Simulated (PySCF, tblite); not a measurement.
**C4H7NSeSi: geometry, infrared bands and NMR shifts**

Wanted: the infrared bands and NMR shifts of C4H7NSeSi (`C[SiH2]c1cc[se]n1`), by calculation.

Programs: tblite 0.8.0 and PySCF 2.14.0, with density-fitted response routines of our own. Each step states its level of theory. These are calculated values for one molecule in the gas phase, unless marked as measured. Atoms count from 0, in the outputs and in this text.

## (1) The starting structure

14 atoms, charge 0, multiplicity 1; geometry from: force field or distance geometry start.

Bonds of the start (Å): C0–Si1 1.88, Si1–C2 1.89, C2–C3 1.35, C3–C4 1.36, C4–Se5 1.74, Se5–N6 1.88, N6–C2 1.32, C0–H7 1.10, C0–H8 1.10, C0–H9 1.11, Si1–H10 1.44, Si1–H11 1.45, C3–H12 1.09, C4–H13 1.09.

## (2) Geometry optimisation with GFN2-xTB

Job settings and geometry (Å):

```
{"job": {"kind": "relax", "xc": "GFN2-xTB", "basis": "xTB"}, "charge": 0, "multiplicity": 1}
C     -2.327400     0.186000     0.725700
Si    -1.180700    -0.112300    -0.736400
C      0.556200    -0.226400    -0.003300
C      1.641800     0.206300    -0.674700
C      2.830500     0.062100    -0.020600
Se     2.599600    -0.655900     1.549400
N      0.748400    -0.727700     1.205900
H     -2.931300    -0.716600     0.918700
H     -2.916200     1.091300     0.526300
H     -1.724100     0.332200     1.642600
H     -1.233100     0.957900    -1.703000
H     -1.463400    -1.379000    -1.381300
H      1.583600     0.640200    -1.676600
H      3.815400     0.341400    -0.395000
```

The run is started by

```console
OMP_NUM_THREADS=1 python probes_run.py task.json out
```

This one command runs all jobs of the session in turn.

Log:

```text
step      E/eV     max force
  0    -541.75080    3.404
  1    -542.00153    1.180
  2    -542.06655    0.643
  3    -542.10040    0.391
  4    -542.10954    0.282
  5    -542.12241    0.277
  6    -542.12897    0.213
  7    -542.13430    0.223
  8    -542.13824    0.182
  9    -542.14228    0.212
 10    -542.14584    0.202
 11    -542.14840    0.138
 12    -542.14990    0.110
 13    -542.15084    0.066
 14    -542.15157    0.066
 15    -542.15221    0.064
 16    -542.15284    0.069
 17    -542.15345    0.060
 18    -542.15398    0.060
 19    -542.15440    0.059
 20    -542.15473    0.047
 21    -542.15501    0.038
 22    -542.15521    0.030
 23    -542.15536    0.033
 24    -542.15549    0.036
 25    -542.15562    0.043
 26    -542.15572    0.033
 27    -542.15577    0.014
 28    -542.15579    0.011
 29    -542.15582    0.015
 30    -542.15586    0.023
 31    -542.15591    0.025
 32    -542.15596    0.021
 33    -542.15602    0.021
 34    -542.15609    0.025
 35    -542.15619    0.032
 36    -542.15631    0.036
 37    -542.15642    0.030
 38    -542.15653    0.026
 39    -542.15663    0.029
 40    -542.15674    0.030
 41    -542.15684    0.021
 42    -542.15692    0.022
 43    -542.15698    0.026
 44    -542.15704    0.031
 45    -542.15708    0.023
 46    -542.15712    0.017
 47    -542.15716    0.021
 48    -542.15722    0.036
 49    -542.15730    0.048
 50    -542.15741    0.046
 51    -542.15751    0.028
 52    -542.15758    0.026
 53    -542.15764    0.029
 54    -542.15773    0.037
 55    -542.15788    0.051
 56    -542.15815    0.061
 57    -542.15852    0.072
 58    -542.15897    0.070
 59    -542.15943    0.053
 60    -542.15987    0.051
 61    -542.16042    0.069
 62    -542.16095    0.067
 63    -542.16083    0.111
 64    -542.16154    0.057
 65    -542.16170    0.038
 66    -542.16189    0.033
 67    -542.16231    0.051
 68    -542.16252    0.044
 69    -542.16292    0.028
 70    -542.16306    0.027
 71    -542.16320    0.035
 72    -542.16338    0.038
 73    -542.16369    0.046
 74    -542.16396    0.089
 75    -542.16453    0.073
 76    -542.16497    0.063
 77    -542.16545    0.046
 78    -542.16567    0.047
 79    -542.16598    0.080
 80    -542.16646    0.089
 81    -542.16687    0.070
 82    -542.16812    0.137
 83    -542.16885    0.073
 84    -542.16947    0.063
 85    -542.17059    0.071
 86    -542.17109    0.057
 87    -542.17145    0.038
 88    -542.17183    0.027
 89    -542.17193    0.038
 90    -542.17206    0.041
 91    -542.17223    0.029
 92    -542.17236    0.026
 93    -542.17247    0.020
 94    -542.17255    0.019
 95    -542.17266    0.024
 96    -542.17277    0.028
 97    -542.17287    0.023
 98    -542.17297    0.029
 99    -542.17307    0.028
100    -542.17320    0.030
101    -542.17336    0.038
102    -542.17357    0.042
103    -542.17379    0.036
104    -542.17385    0.047
105    -542.17406    0.030
106    -542.17415    0.029
107    -542.17446    0.043
108    -542.17471    0.052
109    -542.17538    0.063
110    -542.17609    0.064
111    -542.17690    0.096
112    -542.17712    0.074
113    -542.17792    0.148
114    -542.17866    0.061
115    -542.17938    0.051
116    -542.17931    0.273
117    -542.18116    0.074
118    -542.18195    0.039
119    -542.17860    0.364
120    -542.18262    0.043
121    -542.18303    0.040
122    -542.18031    0.354
123    -542.18379    0.030
124    -542.18418    0.036
125    -542.18371    0.210
126    -542.18490    0.033
127    -542.18513    0.035
128    -542.18532    0.086
129    -542.18554    0.039
130    -542.18562    0.020
131    -542.18575    0.023
132    -542.18581    0.021
133    -542.18589    0.019
134    -542.18597    0.018
135    -542.18602    0.017
136    -542.18605    0.012
137    -542.18608    0.008
```

Hardware: 1 thread of Arm Neoverse N1, shared host.

Along the way: (not every step is listed)

```csv
step,energy from step 0 (eV),largest force (eV/Å)
0,0.0000,3.4042
1,-0.2507,1.1797
2,-0.3157,0.6434
3,-0.3496,0.3910
4,-0.3587,0.2820
5,-0.3716,0.2770
6,-0.3782,0.2130
7,-0.3835,0.2225
8,-0.3874,0.1825
20,-0.4039,0.0466
32,-0.4052,0.0206
44,-0.4062,0.0307
56,-0.4073,0.0613
68,-0.4117,0.0444
80,-0.4157,0.0891
92,-0.4216,0.0264
104,-0.4230,0.0472
116,-0.4285,0.2732
128,-0.4345,0.0863
132,-0.4350,0.0208
133,-0.4351,0.0190
134,-0.4352,0.0181
135,-0.4352,0.0165
136,-0.4352,0.0124
137,-0.4353,0.0082
```

Close pairs (by a distance rule), those that changed most:

```csv
bond,before (Å),after (Å),change (Å)
C4–Se5,1.742,1.844,+0.102
Se5–N6,1.884,1.783,-0.101
C2–C3,1.348,1.419,+0.071
Si1–H10,1.443,1.468,+0.025
Si1–H11,1.449,1.472,+0.022
C0–H9,1.107,1.086,-0.021
C3–H12,1.093,1.076,-0.017
C2–N6,1.323,1.306,-0.017
```

The end geometry stands in the next job.

## (3) Infrared spectrum with GFN2-xTB

Job settings and geometry (Å):

```
{"job": {"kind": "ir", "xc": "GFN2-xTB", "basis": "xTB"}, "charge": 0, "multiplicity": 1}
C     -2.369244    -0.184272     0.705930
Si    -1.163860     0.430017    -0.618710
C      0.607174     0.188605     0.002088
C      1.696865    -0.245218    -0.795891
C      2.864281    -0.314376    -0.098233
Se     2.578978     0.194532     1.651308
N      0.860252     0.456399     1.255052
H     -2.304465    -1.261890     0.830775
H     -3.395900     0.058737     0.448536
H     -2.145041     0.270251     1.666341
H     -1.358337     1.856432    -0.908051
H     -1.295097    -0.344634    -1.862963
H      1.592773    -0.490703    -1.838353
H      3.830943    -0.614353    -0.459996
```

Log:

```text
mode    cm-1     km/mol
  1       7.4      1.78
  2      89.5      0.43
  3     107.2      0.08
  4     157.5      2.90
  5     225.6      9.71
  6     343.3      5.63
  7     384.2      8.26
  8     450.7     58.92
  9     507.7      9.03
 10     551.7      6.52
 11     609.5     15.13
 12     638.5      7.05
 13     680.7    218.79
 14     739.5     40.15
 15     745.5      9.91
 16     762.0     79.26
 17     780.5    221.00
 18     828.5     75.72
 19     834.3      6.00
 20     837.2    226.06
 21     892.4     70.10
 22    1052.9      1.70
 23    1124.7     17.35
 24    1306.1     26.40
 25    1365.1     16.87
 26    1380.3     97.49
 27    1475.5      6.75
 28    1477.6     29.80
 29    1479.3      3.10
 30    2191.3    357.70
 31    2218.5    262.50
 32    3033.9     22.61
 33    3042.7     20.45
 34    3046.4     25.29
 35    3110.0     11.16
 36    3121.7     26.23
```

Hardware: 1 thread of Arm Neoverse N1, shared host.

Which atoms move in the most intense modes:

```csv
cm⁻¹,km/mol,atoms
681,218.8,"H11 39 %, H10 37 %"
762,79.3,"C0 32 %, Si1 20 %, H11 17 %, H10 15 %"
780,221.0,"H11 33 %, H10 30 %, Si1 20 %, C0 11 %"
828,75.7,"H7 37 %, H9 31 %, C0 17 %"
837,226.1,"H8 35 %, C0 14 %, H9 14 %"
1380,97.5,"C2 35 %, C3 26 %, N6 22 %, C4 14 %"
2191,357.7,H11 93 %
2218,262.5,H10 94 %
```

## (4) Shielding tensors: PBE0/pcSseg-1

Same as in step 3 but for these lines:

```diff
@@ -1,2 +1,2 @@
-{"job": {"kind": "ir", "xc": "GFN2-xTB", "basis": "xTB"}, "charge": 0, "multiplicity": 1}
+{"job": {"kind": "nmr", "xc": "PBE0", "basis": "pcSseg-1"}, "charge": 0, "multiplicity": 1}
 C     -2.369244    -0.184272     0.705930
```

With the program's defaults for keys left out, this is: GIAO PBE0/pcSseg-1 NMR shielding, non-relativistic, gas phase.

Log:

```text
coarse grid: 56888 points
cycle   1  E = -2901.4033620101  dE = -4.400e-02  |g| = 8.221e-01  |ddm| = 3.778e+00
cycle   2  E = -2901.3290134622  dE =  7.435e-02  |g| = 8.597e-01  |ddm| = 1.156e+00
cycle   3  E = -2901.4445634203  dE = -1.155e-01  |g| = 3.035e-01  |ddm| = 9.822e-01
cycle   4  E = -2901.4664890351  dE = -2.193e-02  |g| = 1.023e-01  |ddm| = 3.506e-01
cycle   5  E = -2901.4688459538  dE = -2.357e-03  |g| = 2.962e-02  |ddm| = 1.092e-01
cycle   6  E = -2901.4690822179  dE = -2.363e-04  |g| = 1.087e-02  |ddm| = 4.190e-02
cycle   7  E = -2901.4691113218  dE = -2.910e-05  |g| = 2.976e-03  |ddm| = 1.082e-02
cycle   8  E = -2901.4691130484  dE = -1.727e-06  |g| = 1.104e-03  |ddm| = 2.798e-03
final grid: 118432 points
cycle   9  E = -2901.4691201580  dE =  4.107e-07  |g| = 1.752e-03  |ddm| = 2.511e-03
cycle  10  E = -2901.4691187720  dE =  1.386e-06  |g| = 2.969e-03  |ddm| = 3.648e-03
cycle  11  E = -2901.4691208788  dE = -2.107e-06  |g| = 2.858e-04  |ddm| = 2.405e-03
cycle  12  E = -2901.4691208995  dE = -2.066e-08  |g| = 3.765e-05  |ddm| = 2.838e-04
cycle  13  E = -2901.4691208999  dE = -4.011e-10  |g| = 1.021e-05  |ddm| = 4.539e-05
converged SCF energy = -2901.4691208999

GIAO shielding tensors (ppm)
atom      isotropic    diamagn.    paramagn.     s11        s22        s33       span
  0 C      193.914     252.402     -58.488    189.734    192.281    199.726      9.992
  1 Si     402.790     881.045    -478.255    364.726    404.856    438.786     74.060
  2 C        7.340     254.721    -247.381    -57.006    -41.915    120.943    177.949
  3 C       51.783     253.400    -201.616    -24.210     49.190    130.369    154.579
  4 C       22.629     257.918    -235.289    -88.556     12.658    143.786    232.343
  5 Se     660.308    2997.805   -2337.497     53.493    873.143   1054.288   1000.795
  6 N     -131.906     324.626    -456.532   -410.756   -183.667    198.704    609.459
  7 H       31.350      30.725       0.625     27.349     28.721     37.978     10.629
  8 H       31.474      28.113       3.361     26.753     27.937     39.731     12.978
  9 H       30.606      30.668      -0.062     24.840     29.244     37.734     12.894
 10 H       26.921      29.091      -2.171     24.072     24.880     31.811      7.739
 11 H       26.824      29.826      -3.002     22.510     26.023     31.941      9.431
 12 H       24.102      31.714      -7.612     20.693     23.925     27.688      6.995
 13 H       22.690      30.394      -7.703     19.592     21.283     27.197      7.605
```

Wall time 56 s (1 thread of Arm Neoverse N1, shared host); peak memory 0.97 GiB.

The references, computed at this level on geometries of the same kind, shield at (ppm): 1H TMS 31.72, 13C TMS 186.9, 29Si TMS 349.2, 15N NH3 267.7, 77Se Me2Se 1758. Their shielding less the atom's gives the shift. The references are single molecules in the gas phase, so shifts against H2O, NH3, PH3, H3PO4 or CFCl3 are not on the usual liquid scales and can be off by tens of ppm. Atoms listed in one row are averaged.

```csv
atoms,environment,σ (ppm),δ (ppm)
C2,substituted aromatic carbon next to a ring nitrogen,7.3,179.6
C4,aromatic CH next to the ring selenium,22.6,164.3
C3,aromatic CH,51.8,135.1
C0,methyl carbon bonded to Si,193.9,-7.0
H13,hydrogen on an aromatic CH next to the ring selenium,22.69,9.03
H12,hydrogen on an aromatic CH,24.10,7.61
"H10, H11",hydrogen on a silicon bonded to 2 C,26.87,4.84
"H7, H8, H9",hydrogen on a methyl carbon bonded to Si,31.14,0.57
Si1,"silicon bonded to 2 C, 2 H",402.8,-53.6
Se5,"selenium bonded to C, N, in a 5-membered ring",660,1098
N6,pyridine-type nitrogen of an azole,-131.9,399.6
```

Charges from the same density, by scheme (e):

```csv
atoms,Mulliken,IAO,Hirshfeld,ESP fit
C0,-0.62,-0.71,-0.21,-0.43
Si1,0.72,0.78,0.35,0.50
C2,-0.08,-0.15,-0.05,0.21
C3,-0.11,-0.21,-0.08,-0.29
C4,-0.22,-0.34,-0.09,-0.28
Se5,0.38,0.53,0.21,0.23
N6,-0.55,-0.47,-0.21,-0.40
```

Mayer bond orders: C0–Si1 0.98, Si1–C2 0.81, C2–C3 1.21, C3–C4 1.57, C4–Se5 1.22, Se5–N6 1.18, N6–C2 1.53.

Ring of atoms C2, C3, C4, Se5, N6: NICS(0) -12.4, NICS(1) -12.0, NICS(1)zz -28.6 ppm (means of both faces).

## (5) Summary of results

| quantity | value |
| --- | --- |
| strongest single infrared mode (GFN2-xTB) | 2191 cm⁻¹, 358 km/mol |
| zero-point energy (GFN2-xTB) | 59.5 kcal/mol |
| 13C shifts against TMS (PBE0/pcSseg-1) | 179.6, 164.3, 135.1, -7.0 ppm |
| 1H shifts against TMS (PBE0/pcSseg-1, means over atoms taken as alike) | 9.03, 7.61, 4.84, 0.57 ppm |
| 29Si shifts against TMS (PBE0/pcSseg-1) | -53.6 ppm |
| 77Se shifts against Me2Se (PBE0/pcSseg-1) | 1098 ppm |
| 15N shifts against NH3 (PBE0/pcSseg-1) | 399.6 ppm |

**Reading.** Over 137 steps the energy fell by 0.435 eV; of the close pairs, C4–Se5 changed most, 1.742 to 1.844 Å. No mode is imaginary among the 36: a minimum at this level. The strongest single mode, at 2191 cm⁻¹, moves mainly H11. GFN2-xTB is a fitted tight-binding method: band positions and strengths are rough. Its intensities can rank the bands wrongly. At PBE0/pcSseg-1: The widest tensor belongs to Se5: span 1001 ppm, with a paramagnetic part of -2337 ppm. NICS(1)zz of -29 ppm above the planar ring from C2 marks a diatropic (aromatic) ring current. Spin-orbit coupling is left out, which matters for shieldings and couplings at and beside the heavy atoms.
